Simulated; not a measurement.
# Zn2Sb: one candidate structure

Where does Zn2Sb go from the start given, cubic Laves (C15) type (Fd-3m, No. 227)?

Method: DFT PBE, scalar-relativistic, plane waves, PAW.

1 further run of the same task is left out (it didn't finish).

## 1. The starting structure

It takes space group Fd-3m (No. 227, cubic). Conventional cell: a = 7.675 Å, b = 7.675 Å, c = 7.675 Å, α = 90.00°, β = 90.00°, γ = 90.00°. Around Zn (site symmetry -3m) lie 6 Zn at 2.71 Å. Around Sb (site symmetry -43m) lie 12 Zn at 3.18 Å and 4 Sb at 3.32 Å.

Structure file:

```cif
data_structure
_symmetry_space_group_name_H-M 'P 1'
_symmetry_Int_Tables_number 1
_cell_length_a 5.4267
_cell_length_b 5.4267
_cell_length_c 5.4267
_cell_angle_alpha 60.000
_cell_angle_beta 60.000
_cell_angle_gamma 60.000
_cell_volume 113.00
loop_
_atom_site_label
_atom_site_type_symbol
_atom_site_fract_x
_atom_site_fract_y
_atom_site_fract_z
_atom_site_occupancy
Zn1 Zn 0.62500 0.62500 0.62500 1
Zn2 Zn 0.12500 0.62500 0.62500 1
Zn3 Zn 0.62500 0.62500 0.12500 1
Zn4 Zn 0.62500 0.12500 0.62500 1
Sb1 Sb 0.00000 0.00000 0.00000 1
Sb2 Sb 0.25000 0.25000 0.25000 1
```

## 2. A first look at the start

File input.yaml:

```yaml
crystal:
  lattice:
    - [0.0, 3.8372604153, 3.8372604153]
    - [3.8372604153, 0.0, 3.8372604153]
    - [3.8372604153, 3.8372604153, 0.0]
  atoms:
    - { symbol: Zn, position: [0.625, 0.625, 0.625] }
    - { symbol: Zn, position: [0.125, 0.625, 0.625] }
    - { symbol: Zn, position: [0.625, 0.625, 0.125] }
    - { symbol: Zn, position: [0.625, 0.125, 0.625] }
    - { symbol: Sb, position: [0.0, 0.0, 0.0] }
    - { symbol: Sb, position: [0.25, 0.25, 0.25] }
basis:
  ecutwfc: 420
kpoints:
  mp_grid: { grid: [4, 4, 4] }
hamiltonian:
  xc: pbe
scf:
  occupations: { method: gaussian, width: 0.1 }
  lower_state_search: "off"
output:
  forces: true
  stress: true
  eigenvalues: true
```

On the command line:

```
$ dft run input.yaml --threads 1 --pin off --max-ram 2560MiB --backend cpu --events-out ev --progress --plain --runs-dir out
```

Output, cut to the lines that bear on the results:

```text
Warning: RAYON_NUM_THREADS=1 ignored (pool sized by the plan → 1); use --threads N
[...]
Pseudopotentials: kind: paw
Pseudopotential: Zn, paw, valence charge 12, recommended cutoff 420 eV (normal), Zn.paw
Pseudopotential: Sb, paw, valence charge 15, recommended cutoff 420 eV (normal), Sb.paw
Functional definition: PBE
[...]
Crystal: 6 atoms, lattice volume = 113.004 Å³
Basis set: ecut = 420 eV, 2229 PW (Γ), exchange–correlation on 80×80×80 points (8 copies of the dense FFT grid, shifted against one another)
Bands: 47, of which v1, the nominal top of the filled ones, is band 39 counted from 1 (38 counted from 0)
Symmetry: 48 space group operations
Space group: Fd-3m (ITA 227), of the structure as read, at distance tolerance 4.8e-5 Å
k-points: 8 of 64
[...]
SCF iter   1: F=—  HF=-26243.880041 eV  |F-HF|=—  |Δ(HF+E_count)|=         —  Δρ=2.36e-3  dr2=7.75e-3  ethr=1.77e-3  ⟨swp⟩=9.4  Hψ=1765  notcnv=0  defer=1
[...]
SCF iter   7: F=-26243.876362 eV  HF=-26243.876362 eV  |F-HF|=9.39e-8  |Δ(HF+E_count)|=   4.40e-7  Δρ=9.23e-6  dr2=8.30e-8  ethr=1.28e-10  ⟨swp⟩=7.0  Hψ=1806  notcnv=0
[...]
SCF converged after 7 iterations
Free energy (F): -26243.876362 eV
[...]
E sigma→0 (E₀):  -26243.866258 eV
Entropy (-TS):   -0.020208 eV (-3.368 meV/atom)
Fermi energy:    11.887658 eV
[...]
--- Forces (eV/Å), atoms counted from 1 ---
  atom   1  Zn     0.00000000     0.00000000     0.00000000
  atom   2  Zn     0.00000000    -0.00000000    -0.00000000
  atom   3  Zn     0.00000000    -0.00000000     0.00000000
  atom   4  Zn     0.00000000    -0.00000000     0.00000000
  atom   5  Sb    -0.00000000     0.00000000    -0.00000000
  atom   6  Sb     0.00000000     0.00000000     0.00000000
[...]
--- Stress (GPa, compression-positive) ---
        2.883321       0.000000       0.000000
       -0.000000       2.883321       0.000000
        0.000000       0.000000       2.883321
  P = ⅓ Tr σ = 2.8833 GPa (28.833 kbar)
--- Band table (eV; the first three rows and the last of 8) ---
[...]
```

It took 1.8 s on 1 thread of Intel Xeon 6975P-C (Granite Rapids), shared host; peak memory 0.43 GiB.

The probe gives pressure 2.9 GPa, largest force 0.00 eV/Å, gap on this mesh none (metal). The gap decides the next run's mesh: 8×8×8 points.

## 3. Full relaxation

Changes to input.yaml since step 2:

```diff
@@ -15,3 +15,3 @@
 kpoints:
-  mp_grid: { grid: [4, 4, 4] }
+  mp_grid: { grid: [8, 8, 8] }
 hamiltonian:
@@ -20,3 +20,2 @@
   occupations: { method: gaussian, width: 0.1 }
-  lower_state_search: "off"
 output:
@@ -25 +24,6 @@
   eigenvalues: true
+relax:
+  adjacent_minimum: "off"
+  f_tol: 0.01
+  max_steps: 80
+  cell: { stress_tol: 0.05 }
```

On the command line:

```
$ dft run input.yaml --threads 1 --pin off --max-ram 2560MiB --backend cpu --events-out ev --progress --plain --runs-dir out
```

Output:

```text
Warning: RAYON_NUM_THREADS=1 ignored (pool sized by the plan → 1); use --threads N
Engine: dft, x86_64-unknown-linux-gnu
[... 4 set-up lines as earlier in the session ...]
  parameter kappa = 0.804
  parameter beta = 0.06672455060314922
  exchange = pbe_x(kappa = kappa, mu = beta*pi^2/3)
  correlation = pbe_c(beta = beta)
Crystal: 6 atoms, lattice volume = 113.004 Å³
Basis set: ecut = 420 eV, 2229 PW (Γ), exchange–correlation on 80×80×80 points (8 copies of the dense FFT grid, shifted against one another)
Bands: 47, of which v1, the nominal top of the filled ones, is band 39 counted from 1 (38 counted from 0)
[... 2 set-up lines as earlier in the session ...]
k-points: 29 of 512
Non-local potential: Zn, projectors of the file, l = 0: 2, l = 1: 2, l = 2: 3, l = 3: 1
Non-local potential: Sb, projectors of the file, l = 0: 2, l = 1: 2, l = 2: 2, l = 3: 2
PAW form: soft (Blöchl's): semilocal exchange-correlation on the pseudo side does not see the compensation charge
PAW one-centre angular grid: Zn, 590 points (default); XC on 64 Gauss nodes
PAW one-centre angular grid: Sb, 590 points (default); XC on 64 Gauss nodes
Initial density: superposition of atomic densities (neutral atoms: chi_scale 0, normalization atom), corrected by the library's trained network
Initial wavefunctions: pseudopotential atomic-orbital guess
Functional: x = pbe(κ = 0.804, μ = 0.2195149727645171), c = pbe(β = 0.06672455060314922)
SCF iter   1: F=—  HF=-26243.955211 eV  |F-HF|=—  |Δ(HF+E_count)|=         —  Δρ=1.39e-3  dr2=5.96e-3  ethr=1.77e-3  ⟨swp⟩=9.4  Hψ=6395  notcnv=0  defer=2
preconditioner: auto → Kerker (q_TF=auto, 2.565 Å⁻¹)  [metal: Δε(μ)=0.059 eV  Ē_g=15.419 eV  σ=0.100 eV  W_gap=0.32  n_scr=26 (ndim 8)  ℏωp=30.9 eV  f_vac=0.000  D(μ)=3.13/eV (n_scr^D=14)]
SCF iter   2: F=—  HF=-26243.953127 eV  |F-HF|=—  |Δ(HF+E_count)|=   2.08e-3  Δρ=7.23e-4  dr2=1.75e-3  ethr=7.64e-6  ⟨swp⟩=2.0  Hψ=2536  notcnv=0  defer=2
SCF iter   3: F=—  HF=-26243.952834 eV  |F-HF|=—  |Δ(HF+E_count)|=   2.93e-4  Δρ=3.82e-4  dr2=4.18e-4  ethr=2.24e-6  ⟨swp⟩=2.9  Hψ=2157  notcnv=0  defer=2
SCF iter   4: F=—  HF=-26243.952731 eV  |F-HF|=—  |Δ(HF+E_count)|=   1.03e-4  Δρ=2.22e-4  dr2=3.38e-5  ethr=5.35e-7  ⟨swp⟩=2.0  Hψ=2097  notcnv=0  defer=2
SCF iter   5: F=—  HF=-26243.952713 eV  |F-HF|=—  |Δ(HF+E_count)|=   1.77e-5  Δρ=7.96e-5  dr2=5.58e-6  ethr=4.34e-8  ⟨swp⟩=2.0  Hψ=2004  notcnv=0  defer=2
SCF iter   6: F=—  HF=-26243.952715 eV  |F-HF|=—  |Δ(HF+E_count)|=   1.35e-6  Δρ=3.70e-5  dr2=1.79e-6  ethr=7.15e-9  ⟨swp⟩=2.0  Hψ=2455  notcnv=0  defer=2
SCF iter   7: F=—  HF=-26243.952714 eV  |F-HF|=—  |Δ(HF+E_count)|=   7.32e-7  Δρ=1.37e-5  dr2=1.81e-7  ethr=2.30e-9  ⟨swp⟩=2.0  Hψ=2420  notcnv=0  defer=2
SCF iter   8: F=-26243.952714 eV  HF=-26243.952714 eV  |F-HF|=2.44e-8  |Δ(HF+E_count)|=   6.97e-8  Δρ=4.53e-6  dr2=2.20e-8  ethr=1.28e-10  ⟨swp⟩=8.3  Hψ=5742  notcnv=0
SCF 1 converged in 8 iterations: F = -26243.952714 eV  dr2 = 2.20e-8
relax step   1: F+E_penalty+E_count = -26243.95271370 eV  Δ(F+E_penalty+E_count) = +0.000e0 eV  max|allowed force component| = 5.782e-18 eV/Å  Δτ_max = 0.0000 Å  P = +2.675 GPa  Ω = 113.004 Å³  (8 SCF iters, dr2 threshold 1.00e-7 eV, accepted)
Crystal: 6 atoms, lattice volume = 118.023 Å³
Basis set: ecut = 420 eV, 2277 PW (Γ), exchange–correlation on 80×80×80 points (8 copies of the dense FFT grid, shifted against one another)
Initial density: handed on by an earlier stage of this run
Initial wavefunctions: those handed on with the density
iter 1 solved again at ethr=3.95e-6 eV; its pass at ethr=3.10e-3 eV (dr2=3.08e-3 eV) is discarded
SCF iter   1: F=—  HF=-26243.987108 eV  |F-HF|=—  |Δ(HF+E_count)|=         —  Δρ=2.17e-3  dr2=3.99e-3  ethr=3.95e-6  ⟨swp⟩=2.1  Hψ=7527  notcnv=0
preconditioner: auto → Kerker (q_TF=auto, 2.546 Å⁻¹)  [metal: Δε(μ)=0.065 eV  Ē_g=15.269 eV  σ=0.100 eV  W_gap=0.35  n_scr=26 (ndim 8)  ℏωp=30.2 eV  f_vac=0.000  D(μ)=3.43/eV (n_scr^D=26)]
SCF iter   2: F=—  HF=-26243.986229 eV  |F-HF|=—  |Δ(HF+E_count)|=   8.79e-4  Δρ=6.03e-4  dr2=7.89e-4  ethr=3.95e-6  ⟨swp⟩=2.0  Hψ=1978  notcnv=0
SCF iter   3: F=—  HF=-26243.985946 eV  |F-HF|=—  |Δ(HF+E_count)|=   2.83e-4  Δρ=5.85e-4  dr2=4.60e-4  ethr=1.01e-6  ⟨swp⟩=2.0  Hψ=2042  notcnv=0
SCF iter   4: F=—  HF=-26243.985798 eV  |F-HF|=—  |Δ(HF+E_count)|=   1.48e-4  Δρ=1.81e-4  dr2=2.75e-5  ethr=5.89e-7  ⟨swp⟩=2.1  Hψ=2001  notcnv=0
SCF iter   5: F=—  HF=-26243.985803 eV  |F-HF|=—  |Δ(HF+E_count)|=   4.28e-6  Δρ=2.31e-5  dr2=1.10e-6  ethr=3.52e-8  ⟨swp⟩=2.0  Hψ=2172  notcnv=0
SCF iter   6: F=-26243.985803 eV  HF=-26243.985803 eV  |F-HF|=3.79e-9  |Δ(HF+E_count)|=   6.30e-8  Δρ=8.18e-6  dr2=7.67e-8  ethr=7.69e-10  ⟨swp⟩=6.2  Hψ=5820  notcnv=0
SCF 2 converged in 6 iterations: F = -26243.985803 eV  dr2 = 7.67e-8
relax step   2: F+E_penalty+E_count = -26243.98580281 eV  Δ(F+E_penalty+E_count) = -3.309e-2 eV  max|allowed force component| = 2.776e-17 eV/Å  Δτ_max = 0.0000 Å  P = -0.289 GPa  Ω = 118.023 Å³  energy of the carried Pulay correction = -2.312e-3 eV  (6 SCF iters, dr2 threshold 6.00e-7 eV, accepted)
Crystal: 6 atoms, lattice volume = 117.514 Å³
iter 1 solved again at ethr=4.70e-8 eV; its pass at ethr=3.10e-3 eV (dr2=3.67e-5 eV) is discarded
SCF iter   1: F=—  HF=-26243.986539 eV  |F-HF|=—  |Δ(HF+E_count)|=         —  Δρ=2.02e-4  dr2=3.51e-5  ethr=4.70e-8  ⟨swp⟩=3.0  Hψ=6949  notcnv=0
preconditioner: auto → Kerker (q_TF=auto, 2.548 Å⁻¹)  [metal: Δε(μ)=0.070 eV  Ē_g=15.259 eV  σ=0.100 eV  W_gap=0.37  n_scr=26 (ndim 8)  ℏωp=30.3 eV  f_vac=0.000  D(μ)=3.42/eV (n_scr^D=26)]
SCF iter   2: F=—  HF=-26243.986533 eV  |F-HF|=—  |Δ(HF+E_count)|=   6.29e-6  Δρ=5.67e-5  dr2=6.99e-6  ethr=4.50e-8  ⟨swp⟩=2.0  Hψ=1990  notcnv=0
SCF iter   3: F=—  HF=-26243.986530 eV  |F-HF|=—  |Δ(HF+E_count)|=   2.44e-6  Δρ=5.35e-5  dr2=3.99e-6  ethr=8.96e-9  ⟨swp⟩=2.0  Hψ=2036  notcnv=0
SCF iter   4: F=—  HF=-26243.986529 eV  |F-HF|=—  |Δ(HF+E_count)|=   1.22e-6  Δρ=1.70e-5  dr2=2.37e-7  ethr=5.11e-9  ⟨swp⟩=2.1  Hψ=2052  notcnv=0
SCF iter   5: F=-26243.986529 eV  HF=-26243.986529 eV  |F-HF|=4.34e-9  |Δ(HF+E_count)|=   3.30e-8  Δρ=2.17e-6  dr2=7.74e-9  ethr=2.69e-10  ⟨swp⟩=4.5  Hψ=4675  notcnv=0
SCF 3 converged in 5 iterations: F = -26243.986529 eV  dr2 = 7.74e-9
relax step   3: F+E_penalty+E_count = -26243.98652928 eV  Δ(F+E_penalty+E_count) = -7.265e-4 eV  max|allowed force component| = 1.966e-17 eV/Å  Δτ_max = 0.0000 Å  P = -0.021 GPa  Ω = 117.514 Å³  energy of the carried Pulay correction = -2.082e-3 eV  (5 SCF iters, dr2 threshold 2.09e-7 eV, accepted)
Initial wavefunctions: pseudopotential atomic-orbital guess (no wavefunctions were taken with the density)
iter 1 solved again at ethr=1.64e-7 eV; its pass at ethr=3.10e-3 eV (dr2=1.28e-4 eV) is discarded
SCF iter   1: F=—  HF=-26243.987479 eV  |F-HF|=—  |Δ(HF+E_count)|=         —  Δρ=4.80e-4  dr2=6.57e-6  ethr=1.64e-7  ⟨swp⟩=2.9  Hψ=9522  notcnv=0
preconditioner: auto → Kerker (q_TF=auto, 2.548 Å⁻¹)  [metal: Δε(μ)=0.070 eV  Ē_g=15.261 eV  σ=0.100 eV  W_gap=0.38  n_scr=26 (ndim 8)  ℏωp=30.3 eV  f_vac=0.000  D(μ)=3.42/eV (n_scr^D=26)]
SCF iter   2: F=—  HF=-26243.988298 eV  |F-HF|=—  |Δ(HF+E_count)|=   8.20e-4  Δρ=2.57e-4  dr2=6.12e-6  ethr=8.43e-9  ⟨swp⟩=2.1  Hψ=2166  notcnv=0
SCF iter   3: F=—  HF=-26243.988535 eV  |F-HF|=—  |Δ(HF+E_count)|=   2.36e-4  Δρ=9.79e-5  dr2=3.89e-7  ethr=7.85e-9  ⟨swp⟩=2.0  Hψ=1967  notcnv=0
SCF iter   4: F=—  HF=-26243.988579 eV  |F-HF|=—  |Δ(HF+E_count)|=   4.43e-5  Δρ=6.96e-6  dr2=1.85e-8  ethr=4.99e-10  ⟨swp⟩=2.0  Hψ=2175  notcnv=0
SCF iter   5: F=—  HF=-26243.988579 eV  |F-HF|=—  |Δ(HF+E_count)|=   1.94e-7  Δρ=2.09e-6  dr2=1.67e-9  ethr=2.37e-11  ⟨swp⟩=2.0  Hψ=2158  notcnv=0
SCF iter   6: F=—  HF=-26243.988579 eV  |F-HF|=—  |Δ(HF+E_count)|=   8.24e-9  Δρ=2.79e-7  dr2=1.27e-10  ethr=2.14e-12  ⟨swp⟩=2.0  Hψ=1980  notcnv=0
SCF iter   7: F=-26243.988579 eV  HF=-26243.988579 eV  |F-HF|=7.28e-12  |Δ(HF+E_count)|=  2.91e-11  Δρ=8.97e-8  dr2=1.18e-11  ethr=1.00e-12  ⟨swp⟩=4.8  Hψ=4808  notcnv=0
SCF 4 converged in 7 iterations: F = -26243.988579 eV  dr2 = 1.18e-11
relax step   4: F+E_penalty+E_count = -26243.98857915 eV  Δ(F+E_penalty+E_count) = -2.050e-3 eV  max|allowed force component| = 1.619e-17 eV/Å  Δτ_max = 0.0000 Å  P = -0.024 GPa  Ω = 117.514 Å³  stress off target by 2.38e-2 GPa  SCF on the basis re-selected at this cell (its energy is not comparable with the rows above)  (7 SCF iters)
basis re-selected at this cell: Δ(F+E_penalty+E_count) = -2.050e-3 eV, ΔP = -0.002 GPa vs the last step (what re-selecting the basis moved, of the pressure what is left beyond the Pulay correction that the steps carried, after the strain that the cell walked since its last selection, with what the two solves' SCF thresholds leave and, on support functions, any second-order correction that the steps lacked; it is no measure of the basis error at this ecutwfc). This SCF's stress stands 2.38e-2 GPa from its target on what of the cell is left free (relax.cell.stress_tol is 5.00e-2 GPa) and its largest allowed force component is 1.62e-17 eV/Å (relax.f_tol is 1.00e-2 eV/Å): within both
SCF converged after 7 iterations
Free energy (F): -26243.988579 eV
Harris-Foulkes:  -26243.988579 eV  (|F-HF|=7.28e-12)
Internal energy: -26243.971501 eV  (E = F + TS)
E sigma→0 (E₀):  -26243.980040 eV
Entropy (-TS):   -0.017078 eV (-2.846 meV/atom)
Fermi energy:    11.266958 eV
--- Per-component energies (eV) ---
  E_band       = -104.937418
  E_kinetic    = 935.453171
  E_local      = -9199.834675  (includes V_loc(G=0)·N_el)
  E_nonlocal   = 3169.598658
  E_hartree    = 3974.797751
  E_xc         = -826.012372
  E_vxc        = -400.463126  (∫ρ·V_xc dr)
  E_paw        = -16451.982361  (= ΣΔE_a)
  E_vpaw       = -2559.285282  (= ΣTr[D̂ρ^β])
  E_aug_tail   = -0.001437  (compensation charges beyond the density's cutoff)
  E_ewald      = -7845.990235
  E_smearing   = -0.017078  (= −TS)
  E_closure    = 0.000000  (closes the sum)
  Σ components = -26243.988579   (vs F -26243.988579, Δ=0.00e0)
--- Forces (eV/Å), atoms counted from 1 ---
  atom   1  Zn     0.00000000    -0.00000000     0.00000000
  atom   2  Zn     0.00000000    -0.00000000     0.00000000
  atom   3  Zn     0.00000000    -0.00000000    -0.00000000
  atom   4  Zn     0.00000000     0.00000000    -0.00000000
  atom   5  Sb     0.00000000     0.00000000    -0.00000000
  atom   6  Sb    -0.00000000    -0.00000000     0.00000000
  max |Σ_I F_I| component: 8.10e-18 eV/Å
--- Stress (GPa, compression-positive) ---
       -0.023771      -0.000000      -0.000000
       -0.000000      -0.023771      -0.000000
       -0.000000       0.000000      -0.023771
  P = ⅓ Tr σ = -0.0238 GPa (-0.238 kbar)
--- Band table (eV; the first three rows and the last of 29) ---
  k-point 0: bands = ["-18.3002", "-18.3002", "-18.3002", "-18.2931", "-18.2931", "-18.2660", "-18.2660", "-18.2605", "-18.2605", "-18.2605", "-0.8940", "2.6733", "3.1775", "3.1775", "3.1775", "3.3534", "3.3534", "3.3580", "3.3580", "3.3580", "3.6382", "3.8929", "3.8929", "3.8929", "3.9298", "3.9298", "3.9671", "3.9671", "3.9671", "4.2422", "4.2422", "4.2422", "6.6482", "8.1701", "8.1701", "8.1701", "8.5602", "8.5602", "8.5602", "9.2862", "11.3128", "11.3128", "11.3128", "11.7985", "11.7985", "17.3898", "17.3898"]
  k-point 1: bands = ["-18.3011", "-18.3011", "-18.2996", "-18.2919", "-18.2919", "-18.2673", "-18.2673", "-18.2611", "-18.2595", "-18.2595", "-0.7911", "2.7006", "2.9890", "3.1987", "3.1987", "3.2249", "3.3606", "3.3606", "3.3841", "3.3841", "3.8389", "3.8805", "3.8805", "3.8921", "3.9190", "3.9190", "3.9317", "3.9649", "3.9649", "4.2007", "4.2007", "4.2422", "6.0889", "7.8382", "7.8382", "7.8504", "8.8539", "8.9566", "8.9566", "9.8720", "10.6498", "10.6498", "12.1287", "12.8507", "12.8507", "16.4623", "17.1363"]
  k-point 2: bands = ["-18.3025", "-18.3025", "-18.2982", "-18.2897", "-18.2897", "-18.2695", "-18.2695", "-18.2625", "-18.2579", "-18.2579", "-0.4937", "2.4677", "2.7723", "3.2278", "3.2509", "3.2509", "3.3865", "3.3865", "3.4605", "3.4605", "3.8232", "3.8262", "3.8262", "3.8901", "3.9025", "3.9025", "3.9406", "3.9599", "3.9599", "4.0937", "4.0937", "4.2422", "5.2816", "7.5099", "7.5099", "7.7422", "8.8144", "9.0684", "9.0684", "10.7041", "10.7041", "11.6459", "13.7366", "14.3472", "14.3472", "14.7826", "16.1211"]
  k-point 28: bands = ["-18.3069", "-18.3069", "-18.2844", "-18.2844", "-18.2797", "-18.2797", "-18.2754", "-18.2754", "-18.2533", "-18.2533", "1.0532", "1.0532", "3.1959", "3.1959", "3.3770", "3.3770", "3.5015", "3.5015", "3.5479", "3.5479", "3.6361", "3.6361", "3.7552", "3.7552", "3.7700", "3.7700", "3.8117", "3.8117", "3.9682", "3.9682", "4.0480", "4.0480", "4.4494", "4.4494", "8.2622", "8.2622", "8.6830", "8.6830", "12.8222", "12.8222", "13.0402", "13.0402", "14.0574", "14.0574", "14.7129", "14.7129", "17.0766"]
--- Relaxed structure (3 steps of the walk, 3 accepted, 1 SCFs on fresh bases) ---
  F+E_penalty+E_count = -26243.98857915 eV   max|allowed force component| = 1.619e-17 eV/Å   (the final SCF, on the basis selected at the relaxed cell)
  cell:  # Å, volume = 117.5135 Å³
    - [-9.872283313735204e-35, 3.8876393817561845, 3.8876393817561845]
    - [3.8876393817561845, -8.023718167035292e-35, 3.8876393817561845]
    - [3.8876393817561845, 3.8876393817561845, -2.2991373513666085e-34]
  atoms:
    - { symbol: Zn, position: [0.6249999999999999, 0.6249999999999999, 0.6249999999999999] }
    - { symbol: Zn, position: [0.1250000000000001, 0.6249999999999999, 0.6249999999999999] }
    - { symbol: Zn, position: [0.6249999999999999, 0.6249999999999999, 0.1250000000000001] }
    - { symbol: Zn, position: [0.6249999999999999, 0.1250000000000001, 0.6249999999999999] }
    - { symbol: Sb, position: [4.497206523197684e-34, -9.512193837863894e-35, -5.120663324110813e-34] }
    - { symbol: Sb, position: [0.25, 0.25, 0.25] }
```

Run time: 21 s. Hardware: 1 thread of Intel Xeon 6975P-C (Granite Rapids), shared host; peak memory 0.52 GiB.

Step by step:

| step | energy from step 1 (eV/cell) | largest force component (eV/Å) | pressure (GPa) | volume (Å³) |
| --- | --- | --- | --- | --- |
| 1 | 0.0000 | 0.0000 | 2.67 | 113.00 |
| 2 | -0.0331 | 0.0000 | -0.29 | 118.02 |
| 3 | -0.0338 | 0.0000 | -0.02 | 117.51 |
| 4 | -0.0359 | 0.0000 | -0.02 | 117.51 |

Step 1 is the start. Step 4 repeats the geometry before it on a plane-wave basis chosen anew for that cell, so its energy need not be comparable with the rows above.

Lengths and angles in the start's conventional setting:

|  | before | after | change |
| --- | --- | --- | --- |
| a (Å) | 7.675 | 7.775 | +1.3 % |
| b (Å) | 7.675 | 7.775 | +1.3 % |
| c (Å) | 7.675 | 7.775 | +1.3 % |
| volume (Å³/atom) | 18.83 | 19.59 | +4.0 % |
| shortest distance (Å) | 2.713 | 2.749 | +1.3 % |
| space group (0.01 Å) | Fd-3m | Fd-3m | same |

The run keeps the 48 symmetry operations of the start, so it could not have lowered the symmetry.

## 4. Reference for the rattle test

File input.yaml:

```yaml
crystal:
  lattice:
    - [0.0, 3.8876393818, 3.8876393818]
    - [3.8876393818, 0.0, 3.8876393818]
    - [3.8876393818, 3.8876393818, 0.0]
  atoms:
    - { symbol: Zn, position: [0.625, 0.625, 0.625] }
    - { symbol: Zn, position: [0.125, 0.625, 0.625] }
    - { symbol: Zn, position: [0.625, 0.625, 0.125] }
    - { symbol: Zn, position: [0.625, 0.125, 0.625] }
    - { symbol: Sb, position: [0.0, 1.0, 0.0] }
    - { symbol: Sb, position: [0.25, 0.25, 0.25] }
basis:
  ecutwfc: 420
kpoints:
  mp_grid: { grid: [6, 6, 6] }
hamiltonian:
  xc: pbe
scf:
  occupations: { method: gaussian, width: 0.1 }
output:
  forces: true
  stress: true
  eigenvalues: true
```

On the command line:

```
$ dft run input.yaml --threads 1 --pin off --max-ram 2560MiB --backend cpu --events-out ev --progress --plain --runs-dir out
```

Output, cut to the lines that bear on the results:

```text
[...]
SCF converged after 8 iterations
Free energy (F): -26243.959072 eV
[...]
E sigma→0 (E₀):  -26243.948124 eV
Entropy (-TS):   -0.021895 eV (-3.649 meV/atom)
Fermi energy:    11.177314 eV
[...]
--- Forces (eV/Å), atoms counted from 1 ---
  atom   1  Zn     0.00000000    -0.00000000     0.00000000
  atom   2  Zn     0.00000000    -0.00000000     0.00000000
  atom   3  Zn     0.00000000    -0.00000000     0.00000000
  atom   4  Zn     0.00000000    -0.00000000     0.00000000
  atom   5  Sb     0.00000000    -0.00000000     0.00000000
  atom   6  Sb     0.00000000     0.00000000    -0.00000000
[...]
--- Stress (GPa, compression-positive) ---
       -0.159140       0.000000       0.000000
        0.000000      -0.159140      -0.000000
        0.000000       0.000000      -0.159140
  P = ⅓ Tr σ = -0.1591 GPa (-1.591 kbar)
--- Band table (eV; the first three rows and the last of 16) ---
[...]
```

Run time: 3.2 s. Hardware: 1 thread of Intel Xeon 6975P-C (Granite Rapids), shared host; peak memory 0.46 GiB.

[end of part 1 of 2]
